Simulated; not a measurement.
# Be3Cl5: what a guessed cell relaxes into, part 2 of 2

Where does this trial cell of Be3Cl5 go when cell and atoms are let free?

DFT PBE, scalar-relativistic, plane waves, PAW.

## 4. Full relaxation

The end of the coarse run is made exact in the group found at a tolerance of 0.06 Å and reduced to its primitive cell.

Input file input.yaml:

```yaml
crystal:
  lattice:
    - [5.3343063134, 0.0, 0.0]
    - [0.0, 5.3343063134, 0.0]
    - [0.0, 0.0, 5.3343063134]
  atoms:
    - { symbol: Be, position: [0.0, 0.5, 0.5] }
    - { symbol: Be, position: [0.5, 0.0, 0.5] }
    - { symbol: Be, position: [0.5, 0.5, 0.0] }
    - { symbol: Cl, position: [0.5, 0.0, 0.0] }
    - { symbol: Cl, position: [0.0, 0.5, 0.0] }
    - { symbol: Cl, position: [0.0, 0.0, 0.5] }
    - { symbol: Cl, position: [0.0, 0.0, 0.0] }
    - { symbol: Cl, position: [0.5, 0.5, 0.5] }
basis:
  ecutwfc: 420
kpoints:
  mp_grid: { grid: [8, 8, 8] }
hamiltonian:
  xc: pbe
scf:
  occupations: { method: gaussian, width: 0.1 }
output:
  forces: true
  stress: true
  eigenvalues: true
relax:
  adjacent_minimum: "off"
  f_tol: 0.01
  max_steps: 80
  cell: { stress_tol: 0.05 }
```

On the command line:

```
$ dft run input.yaml --threads 1 --pin off --max-ram 2048MiB --backend cpu --events-out ev --progress --plain --runs-dir out
```

The log of the run (excerpt; [...] marks lines left out):

```text
Warning: RAYON_NUM_THREADS=1 ignored (pool sized by the plan → 1); use --threads N
[...]
Pseudopotentials: kind: paw
Pseudopotential: Be, paw, valence charge 2, recommended cutoff 420 eV (normal), Be.paw
Pseudopotential: Cl, paw, valence charge 7, recommended cutoff 420 eV (normal), Cl.paw
Functional definition: PBE
[...]
Crystal: 8 atoms, lattice volume = 151.787 Å³
Basis set: ecut = 420 eV, 2945 PW (Γ), exchange–correlation on 72×72×72 points (8 copies of the dense FFT grid, shifted against one another)
Bands: 29, of which v1, the nominal top of the filled ones, is band 21 counted from 1 (20 counted from 0)
Symmetry: 48 space group operations
Space group: Pm-3m (ITA 221), of the structure as read, at distance tolerance 5.3e-5 Å
k-points: 35 of 512
[...]
SCF iter   1: F=—  HF=-5672.159179 eV  |F-HF|=—  |Δ(HF+E_count)|=         —  Δρ=6.25e-3  dr2=2.14e-1  ethr=1.77e-3  ⟨swp⟩=7.5  Hψ=5335  notcnv=0  defer=4
[...]
[... band rows left out ...]
[...]
--- Relaxed structure (2 steps of the walk, 2 accepted, 1 SCFs on fresh bases) ---
  F+E_penalty+E_count = -5672.14196273 eV   max|allowed force component| = 2.320e-30 eV/Å   (the final SCF, on the basis selected at the relaxed cell)
  cell:  # Å, volume = 153.0672 Å³
    - [5.349263771943012, 6.82100188637146e-35, -9.62964972193618e-35]
    - [6.82100188637146e-35, 5.349263771943012, 0.0]
    - [-1.2839532962581572e-34, 0.0, 5.349263771943012]
  atoms:
    - { symbol: Be, position: [1.338878907740079e-34, 0.5, 0.5] }
    - { symbol: Be, position: [0.5, -6.468740790204876e-35, 0.5] }
    - { symbol: Be, position: [0.5, 0.5, -3.008716646606919e-36] }
    - { symbol: Cl, position: [0.5, -4.5130749699103766e-36, 2.1061016526248432e-35] }
    - { symbol: Cl, position: [9.778329101472487e-35, 0.5, 2.106101652624843e-35] }
    - { symbol: Cl, position: [9.778329101472487e-35, 4.3626391375800333e-35, 0.5] }
    - { symbol: Cl, position: [-8.273970778169028e-35, -1.6547941556338052e-35, 2.106101652624843e-35] }
    - { symbol: Cl, position: [0.5, 0.5, 0.5] }
```

It took 9 s on 1 thread of AMD EPYC 9R45 (Zen 5), shared host; peak memory 0.49 GiB.

Relaxation path:

| step | E - E(step 1) (eV/cell) | largest force component (eV/Å) | pressure (GPa) | volume (Å³) |
| --- | --- | --- | --- | --- |
| 1 | 0.0000 | 0.0000 | 0.31 | 151.79 |
| 2 | -0.0010 | 0.0000 | -0.04 | 153.07 |
| 3 | -0.0011 | 0.0000 | -0.04 | 153.07 |

Step 1 is the start. Step 3 repeats the geometry before it on a plane-wave basis chosen anew for that cell, so its energy need not be comparable with the rows above.

|  | before | after | change |
| --- | --- | --- | --- |
| a (Å) | 5.334 | 5.349 | +0.3 % |
| b (Å) | 5.334 | 5.349 | +0.3 % |
| c (Å) | 5.334 | 5.349 | +0.3 % |
| volume (Å³/atom) | 18.97 | 19.13 | +0.8 % |
| shortest distance (Å) | 2.667 | 2.675 | +0.3 % |
| space group (0.01 Å) | Pm-3m | Pm-3m | same |

The run keeps the 48 symmetry operations of the start, so it could not have lowered the symmetry.

## 5. Changed: mp_grid.grid [4, 4, 4], mixing.algorithm broyden, mixing.beta 0.7, mixing.ndim 8

Input file input.yaml:

```yaml
crystal:
  lattice:
    - [5.3492637719, 0.0, 0.0]
    - [0.0, 5.3492637719, 0.0]
    - [0.0, 0.0, 5.3492637719]
  atoms:
    - { symbol: Be, position: [0.0, 0.5, 0.5] }
    - { symbol: Be, position: [0.5, 0.0, 0.5] }
    - { symbol: Be, position: [0.5, 0.5, 0.0] }
    - { symbol: Cl, position: [0.5, 0.0, 0.0] }
    - { symbol: Cl, position: [0.0, 0.5, 0.0] }
    - { symbol: Cl, position: [0.0, 0.0, 0.5] }
    - { symbol: Cl, position: [0.0, 0.0, 0.0] }
    - { symbol: Cl, position: [0.5, 0.5, 0.5] }
basis:
  ecutwfc: 420
kpoints:
  mp_grid: { grid: [4, 4, 4] }
hamiltonian:
  xc: pbe
scf:
  occupations: { method: gaussian, width: 0.1 }
  mixing: { algorithm: broyden, beta: 0.7, ndim: 8 }
output:
  forces: true
  eigenvalues: true
  stress: true
```

On the command line:

```
$ dft run input.yaml --threads 1 --pin off --max-ram 2048MiB --backend cpu --events-out ev --progress --plain --runs-dir out
```

The log of the run (excerpt; [...] marks lines left out):

```text
Warning: RAYON_NUM_THREADS=1 ignored (pool sized by the plan → 1); use --threads N
[...]
[... 4 set-up lines as earlier in the session ...]
[...]
Crystal: 8 atoms, lattice volume = 153.067 Å³
Basis set: ecut = 420 eV, 2945 PW (Γ), exchange–correlation on 72×72×72 points (8 copies of the dense FFT grid, shifted against one another)
Bands: 29, of which v1, the nominal top of the filled ones, is band 21 counted from 1 (20 counted from 0)
[... 2 set-up lines as earlier in the session ...]
k-points: 10 of 64
[...]
SCF iter   1: F=—  HF=-5672.451842 eV  |F-HF|=—  |Δ(HF+E_count)|=         —  Δρ=1.13e-2  dr2=6.89e-1  ethr=1.77e-3  ⟨swp⟩=7.6  Hψ=1491  notcnv=0  defer=1
[...]
Free energy (F): -5672.308978 eV
[...]
E sigma→0 (E₀):  -5672.282373 eV
Entropy (-TS):   -0.053209 eV (-6.651 meV/atom)
Fermi energy:    5.523656 eV
[...]
--- Forces (eV/Å), atoms counted from 1 ---
  atom   1  Be     0.00000000    -0.00000000     0.00000000
  atom   2  Be     0.00000000     0.00000000    -0.00000000
  atom   3  Be    -0.00000000    -0.00000000     0.00000000
  atom   4  Cl     0.00000000    -0.00000000    -0.00000000
  atom   5  Cl     0.00000000    -0.00000000    -0.00000000
  atom   6  Cl    -0.00000000    -0.00000000     0.00000000
  atom   7  Cl    -0.00000000     0.00000000    -0.00000000
  atom   8  Cl     0.00000000     0.00000000     0.00000000
[...]
--- Stress (GPa, compression-positive) ---
       -0.496399      -0.000000       0.000000
       -0.000000      -0.496399       0.000000
        0.000000       0.000000      -0.496399
  P = ⅓ Tr σ = -0.4964 GPa (-4.964 kbar)
--- Band table (eV; the first three rows and the last of 10) ---
[... band rows left out ...]
[...]
```

Run time: 1.1 s. Hardware: 1 thread of AMD EPYC 9R45 (Zen 5), shared host; peak memory 0.39 GiB.

```tsv
run	ending	energy change	pressure (GPa)	gap (eV)	force (eV/Å)	cycles	time
step 4	converged	0	0.0	0.00	0.00	-	9 s
variant	converged	-20.9 meV/atom	-0.5	0.00	0.00	10	1.1 s
```

Changing the k-point mesh and mixing moves the energy by -20.9 meV/atom, and the pressure goes from 0.0 to -0.5 GPa. Sampling errors of the energy have no fixed sign. Of the settings changed, the mesh is the one that moves energies this far. These settings are too coarse to quote as the system's properties.

## 6. Summary of results

The summary covers parts 1 to 2. Changes of volume or cell count from the first structure of part 1.

```
                                                              quantity                                                                      value
                                symmetry at the end (tolerance 0.05 Å)                                                space group Pm-3m (No. 221)
                                                     conventional cell  a = 5.349 Å, b = 5.349 Å, c = 5.349 Å, α = 90.00°, β = 90.00°, γ = 90.00°
                                                                volume                                                              19.13 Å³/atom
energy over the elements (uncorrected; H, N, O, F and Cl as molecules)                                                              +0.42 eV/atom
                                                       gap on the mesh                                                               none (metal)
```

The space group Pm-3m (No. 221) is kept, and the volume per atom shrinks by 20.9 % from the first guess. With a positive formation energy it can't be a ground state. No finished test with a distortion of lower symmetry is shown, so the end may be a saddle point. Spin polarisation is off in the runs that give these values; a magnetic solution could lie lower.
